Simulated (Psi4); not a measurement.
# BBrCl2 (bromodichloroborane): B2PLYP/cc-pVDZ (density fitting for correlation)

Aim: the vertical singlet–triplet gap of BBrCl2 (bromodichloroborane) at B2PLYP/cc-pVDZ (density fitting for correlation), from 2 runs. 

The calculation is run with Psi4 1.11.

12 further runs of the same task are left out: 11 that didn't finish, 1 set aside as unsound or not needed.

### Step 1. The molecule

The species is BBrCl2 (4 atoms), meant as a singlet with charge 0. As SMILES, `ClB(Cl)Br`. Geometry: relaxed at PBE0-D4/def2-TZVP.

Bond lengths: Cl1–B2 1.735 Å, B2–Cl3 1.735 Å, B2–Br4 1.901 Å. Angles: Cl1–B2–Cl3 120.1°, Cl1–B2–Br4 119.9°, Cl3–B2–Br4 119.9°.

### Step 2. The energy at B2PLYP/cc-pVDZ (density fitting for correlation)

Input file calc.py:

```python
import psi4

psi4.set_memory(1600000000)
psi4.set_num_threads(1)
psi4.core.set_output_file('psi4.out', False)

m = psi4.geometry("""
Cl     0.582100     0.666000     1.510800
B      0.037200    -0.038100     0.022100
Cl     0.444300    -1.679200    -0.365600
Br    -1.008100     0.991100    -1.187600
symmetry c1
""")

options = {'basis': 'cc-pVDZ', 'puream': True, 'e_convergence': 1e-09, 'd_convergence': 1e-08, 'scf_type': 'pk', 'dft_radial_points': 99, 'dft_spherical_points': 590, 'num_frozen_docc': 20}
psi4.set_options(options)

e, wfn = psi4.energy('b2plyp', return_wfn=True)
print(f'b2plyp energy: {e:.10f} Eh')
```

Launch:

```bash
python calc.py
```

psi4.out:

```text
=> Loading Basis Set <=

    Name: CC-PVDZ
    Role: ORBITAL
    Keyword: BASIS

         ---------------------------------------------------------
                                   SCF
                              RKS Reference
                        1 Threads,   1525 MiB Core
         ---------------------------------------------------------

  ==> Geometry <==

    Molecular point group: c1
    Full point group: C1

    Geometry (in Angstrom), charge = 0, multiplicity = 1:

       Center              X                  Y                   Z               Mass
    ------------   -----------------  -----------------  -----------------  -----------------
         CL           0.852677708277     0.400989046920     1.845042426855    34.968852682000
         B            0.307777708277    -0.303110953080     0.356342426855    11.009305360000
         CL           0.714877708277    -1.944210953080    -0.031357573145    34.968852682000
         BR          -0.737522291723     0.726089046920    -0.853357573145    78.918337600000

  Running in c1 symmetry.

  Rotational constants: A =      0.10666  B =      0.05862  C =      0.03783 [cm^-1]
  Rotational constants: A =   3197.46356  B =   1757.39795  C =   1134.08133 [MHz]
  Nuclear repulsion =  351.409229119585689

  Charge       = 0
  Multiplicity = 1
  Electrons    = 74
  Nalpha       = 37
  Nbeta        = 37

  ==> Algorithm <==

  SCF Algorithm Type is PK.
  DIIS enabled.
  MOM disabled.
  Fractional occupation disabled.
  Guess Type is SAD.
  Energy threshold   = 1.00e-09
  Density threshold  = 1.00e-08
  Integral threshold = 1.00e-12

  ==> Primary Basis <==

  Basis Set: CC-PVDZ
    Blend: CC-PVDZ
    Number of shells: 33
    Number of basis functions: 77
    Number of Cartesian functions: 82
    Spherical Harmonics?: true
    Max angular momentum: 2

  ==> DFT Potential <==

   => LibXC <=

    Version 7.1.2

   => Composite Functional: B2PLYP <=

    B2PLYP Double Hybrid Exchange-Correlation Functional

    Deriv               =              1
    GGA                 =           TRUE
    Meta                =          FALSE

    Exchange Hybrid     =           TRUE
    MP2 Hybrid          =           TRUE

   => Exchange Functionals <=

    0.4700     XC_GGA_X_B88

   => Exact (HF) Exchange <=

    0.5300               HF

   => Correlation Functionals <=

    0.7300     XC_GGA_C_LYP

   => MP2 Correlation <=

    0.2700       MP2

   => LibXC Density Thresholds  <==

    XC_GGA_C_LYP:  1.00E-14
    XC_GGA_X_B88:  1.00E-15

   => Molecular Quadrature <=

    Radial Scheme          =       TREUTLER
    Pruning Scheme         =           NONE
    Nuclear Scheme         =       TREUTLER

    Blocking Scheme        =         OCTREE
    BS radius alpha        =              1
    Pruning alpha          =              1
    Radial Points          =             99
    Spherical Points       =            590
    Total Points           =         214654
    Total Blocks           =           1646
    Max Points             =            256
    Max Functions          =             77
    Weights Tolerance      =       1.00E-15

  ==> Integral Setup <==

  Using in-core PK algorithm.
   Calculation information:
      Number of atoms:                   4
      Number of AO shells:              33
      Number of primitives:            212
      Number of atomic orbitals:        82
      Number of basis functions:        77

      Integral cutoff                 1.00e-12
      Number of threads:                 1

  Performing in-core PK
  Using 9021012 doubles for integral storage.
  We computed 150826 shell quartets total.
  Whereas there are 157641 unique shell quartets.

  ==> DiskJK: Disk-Based J/K Matrices <==

    J tasked:                  Yes
    K tasked:                  Yes
    wK tasked:                  No
    Memory [MiB]:              719
    Schwarz Cutoff:          1E-12

  Cached 100.0% of DFT collocation blocks in 0.414 [GiB].

  Minimum eigenvalue in the overlap matrix is 9.9155954127E-03.
  Reciprocal condition number of the overlap matrix is 2.7831211987E-03.
    Using symmetric orthogonalization.

  ==> Pre-Iterations <==

  SCF Guess: Superposition of Atomic Densities via on-the-fly atomic UHF (no occupation information).

   -------------------------
    Irrep   Nso     Nmo
   -------------------------
     A         77      77
   -------------------------
    Total      77      77
   -------------------------

  ==> Iterations <==

                        Total Energy        Delta E     RMS |[F,P]|

   @RKS iter SAD: -3517.10947543849579   -3.51711e+03   0.00000e+00
   @RKS iter   1: -3518.47675926440434   -1.36728e+00   7.42282e-03 ADIIS/DIIS
   @RKS iter   2: -3518.55089374402769   -7.41345e-02   4.23503e-03 ADIIS/DIIS
   @RKS iter   3: -3518.59562502920471   -4.47313e-02   8.99273e-04 ADIIS/DIIS
   @RKS iter   4: -3518.59850778138343   -2.88275e-03   1.22074e-04 ADIIS/DIIS
   @RKS iter   5: -3518.59857448703815   -6.67057e-05   5.01974e-05 DIIS
   @RKS iter   6: -3518.59858515438827   -1.06674e-05   8.32754e-06 DIIS
   @RKS iter   7: -3518.59858573985730   -5.85469e-07   1.45273e-06 DIIS
   @RKS iter   8: -3518.59858576041370   -2.05564e-08   2.20188e-07 DIIS
   @RKS iter   9: -3518.59858576083707   -4.23370e-10   6.60381e-08 DIIS
   @RKS iter  10: -3518.59858576086390   -2.68301e-11   1.02962e-08 DIIS
   @RKS iter  11: -3518.59858576086799   -4.09273e-12   2.75776e-09 DIIS
  Energy and wave function converged.

  ==> Post-Iterations <==

   Electrons on quadrature grid:
      Ntotal   =   74.0000002461 ; deviation = 2.461e-07

    Orbital Energies [Eh]
    ---------------------

    Doubly Occupied:

       1A   -485.906067     2A   -102.943870     3A   -102.943852
       4A    -63.658352     5A    -57.282283     6A    -57.280997
       7A    -57.280474     8A     -9.942755     9A     -9.942711
      10A     -9.203903    11A     -7.580946    12A     -7.580926
      13A     -7.576763    14A     -7.576744    15A     -7.575406
      16A     -7.575387    17A     -7.271562    18A     -6.941464
      19A     -6.934909    20A     -6.932912    21A     -2.897320
      22A     -2.895189    23A     -2.893392    24A     -2.887445
      25A     -2.887334    26A     -1.007870    27A     -0.964118
      28A     -0.904284    29A     -0.597798    30A     -0.518059
      31A     -0.502670    32A     -0.463470    33A     -0.404167
      34A     -0.400890    35A     -0.398974    36A     -0.372224
      37A     -0.355076

    Virtual:

      38A     -0.007240    39A      0.094364    40A      0.173862
      41A      0.181811    42A      0.275959    43A      0.285732
      44A      0.304981    45A      0.342316    46A      0.472399
      47A      0.481700    48A      0.500420    49A      0.532327
      50A      0.532889    51A      0.596236    52A      0.603751
      53A      0.610702    54A      0.623417    55A      0.627421
      56A      0.633446    57A      0.666233    58A      0.686185
      59A      0.736208    60A      0.787850    61A      0.791419
      62A      0.810833    63A      0.819789    64A      0.839669
      65A      0.929664    66A      0.936031    67A      0.939483
      68A      0.978820    69A      0.979561    70A      1.045777
      71A      1.175941    72A      1.241860    73A      1.250590
      74A      1.404988    75A      1.448532    76A      1.524051
      77A      1.537357

    Final Occupation by Irrep:
              A
    DOCC [    37 ]
    NA   [    37 ]
    NB   [    37 ]

  @RKS Final Energy: -3518.59858576086799

   => Energetics <=

    Nuclear Repulsion Energy =            351.4092291195856887
    One-Electron Energy =               -5586.3018449376650096
    Two-Electron Energy =                1788.5699741791320321
    DFT Exchange-Correlation Energy =     -72.2759441219202614
    Empirical Dispersion Energy =           0.0000000000000000
    VV10 Nonlocal Energy =                  0.0000000000000000
    Total Energy =                      -3518.5985857608675360

Computation Completed

Properties will be evaluated at   0.000000,   0.000000,   0.000000 [a0]

Properties computed using the SCF density matrix

 Multipole Moments:

 ------------------------------------------------------------------------------------
     Multipole            Electronic (a.u.)      Nuclear  (a.u.)        Total (a.u.)
 ------------------------------------------------------------------------------------

 L = 1.  Multiply by 2.5417464519 to convert [e a0] to [Debye]
 Dipole X            :         -4.4840861            4.4863051            0.0022190
 Dipole Y            :          4.4146002           -4.4166878           -0.0020876
 Dipole Z            :         -5.1879748            5.1907745            0.0027997
 Magnitude           :                                                    0.0041377

 ------------------------------------------------------------------------------------

	total time  =         34 seconds =       0.57 minutes

   => Loading Basis Set <=

    Name: (CC-PVDZ AUX)
    Role: RIFIT
    Keyword: DF_BASIS_MP2

	 --------------------------------------------------------
	                          DF-MP2
	      2nd-Order Density-Fitted Moller-Plesset Theory
	              RMP2 Wavefunction,   1 Threads

	 --------------------------------------------------------

   => Auxiliary Basis Set <=

  Basis Set: (CC-PVDZ AUX)
    Blend: CC-PVDZ-RI
    Number of shells: 96
    Number of basis functions: 322
    Number of Cartesian functions: 391
    Spherical Harmonics?: true
    Max angular momentum: 4

	 --------------------------------------------------------
	                 NBF =    77, NAUX =   322
	 --------------------------------------------------------
	   CLASS    FOCC     OCC    AOCC    AVIR     VIR    FVIR
	   PAIRS      20      37      17      40      40       0
	 --------------------------------------------------------

	-----------------------------------------------------------
	 ==================> DF-MP2 Energies <====================
	-----------------------------------------------------------
	 Reference Energy          =   -3518.5985857608679908 [Eh]
	 Singles Energy            =      -0.0000000000000000 [Eh]
	 Same-Spin Energy          =      -0.1702020959610779 [Eh]
	 Opposite-Spin Energy      =      -0.4201913943172295 [Eh]
	 Correlation Energy        =      -0.5903934902783075 [Eh]
	 Total Energy              =   -3519.1889792511465203 [Eh]
	-----------------------------------------------------------
	 ================> DF-SCS-MP2 Energies <==================
	-----------------------------------------------------------
	 SCS Same-Spin Scale       =       0.3333333333333333 [-]
	 SCS Opposite-Spin Scale   =       1.2000000000000000 [-]
	 SCS Same-Spin Energy      =      -0.0567340319870260 [Eh]
	 SCS Opposite-Spin Energy  =      -0.5042296731806754 [Eh]
	 SCS Correlation Energy    =      -0.5609637051677013 [Eh]
	 SCS Total Energy          =   -3519.1595494660355143 [Eh]
	-----------------------------------------------------------

    B2PLYP Energy Summary
    ---------------------
    DFT Reference Energy                  = -3518.5985857608679908
    Scaled MP2 Correlation                =    -0.1594062423751430
    @Final double-hybrid DFT total energy = -3518.7579920032430891

	total time  =          0 seconds =       0.00 minutes
```

Standard output:

```text
b2plyp energy: -3518.7579920032 Eh
```

Wall time 35 s (1 thread of Intel Xeon Platinum 8259CL at 2.50GHz (Skylake/Cascade Lake), shared host); peak memory 0.94 GiB.

[end of part 1 of 2]
